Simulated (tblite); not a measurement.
# C12H24O16Si8: the cost of one run

Computed with tblite 0.8.0 and PySCF 2.14.0 and routines of our own; the level stands in each step. Atoms count from 0.

### Step 1. The system as given

60 atoms, charge 0, multiplicity 1; geometry from: force field, distance geometry or constructed start.

### Step 2. Optimising the geometry with GFN2-xTB

What the job is given:

```
{"job": {"kind": "relax", "xc": "GFN2-xTB", "basis": "xTB"}, "charge": 0, "multiplicity": 1}
C     -3.048400     2.061800     3.875500
C     -2.765400     0.852900     3.381900
Si    -1.569800     0.476000     2.007900
O     -0.054700     0.531000     2.611000
Si     1.547900     0.384200     2.298100
C      2.494300     0.690600     3.861700
C      2.010700     1.198200     5.002400
O      1.903800    -1.127700     1.775900
Si     1.623000    -2.270400     0.625300
C      2.605200    -3.782200     1.066300
C      3.492000    -4.411400     0.278600
O      0.030900    -2.692400     0.608700
Si    -1.503600    -2.173700     0.344100
C     -2.644800    -3.620400     0.566800
C     -3.902300    -3.713200     0.105200
O     -1.921600    -1.014800     1.429100
O     -1.670700    -1.621400    -1.195600
Si    -1.202200    -0.505500    -2.291900
O     -2.056300    -0.768800    -3.692000
C     -1.905400    -2.019300    -4.345100
O     -1.562900     1.011800    -1.774000
Si    -1.276800     2.139600    -0.628700
O     -2.153700     3.503700    -0.999900
C     -3.565300     3.371600    -1.159300
O     -1.769500     1.619000     0.842500
O      0.296300     2.564700    -0.593900
Si     1.832200     2.048200    -0.341800
O      2.859500     3.337400    -0.556800
C      2.670300     4.495400     0.234800
O      2.019300     1.505600     1.195600
O      2.253300     0.895000    -1.426000
Si     1.901500    -0.592400    -2.005100
O      2.972900    -0.939400    -3.234600
C      3.084900    -0.028100    -4.308300
O      2.093800    -1.734000    -0.854000
O      0.392800    -0.642600    -2.635800
H     -2.601700     2.971200     3.481300
H     -3.762900     2.178200     4.688300
H     -3.231000    -0.039200     3.801000
H      3.538600     0.419600     3.790100
H      0.967600     1.480000     5.120700
H      2.662300     1.329700     5.871600
H      2.411900    -4.144700     2.061800
H      4.023600    -5.291100     0.634900
H      3.718200    -4.069100    -0.724600
H     -2.210100    -4.427800     1.138000
H     -4.488700    -4.609300     0.294500
H     -4.369700    -2.923600    -0.470500
H     -2.539300    -2.012100    -5.240600
H     -2.238300    -2.846500    -3.707800
H     -0.874900    -2.190100    -4.668700
H     -4.028600     3.029600    -0.233000
H     -3.817300     2.708300    -1.988600
H     -3.968900     4.365000    -1.391400
H      3.440100     5.222900    -0.034700
H      2.782800     4.275100     1.304500
H      1.699200     4.948200     0.045600
H      2.130100     0.098400    -4.836900
H      3.452800     0.947600    -3.970900
H      3.807200    -0.428400    -5.026500
```

Command:

```console
> OMP_NUM_THREADS=4 python large_run.py task.json out
```

One launch serves the whole session: the jobs run in the order shown.

**Question.** How long does this first job take on 4 threads of Arm Neoverse V2, shared host, and how much memory does it need?

About 5.7 s, with a peak of 0.19 GiB.
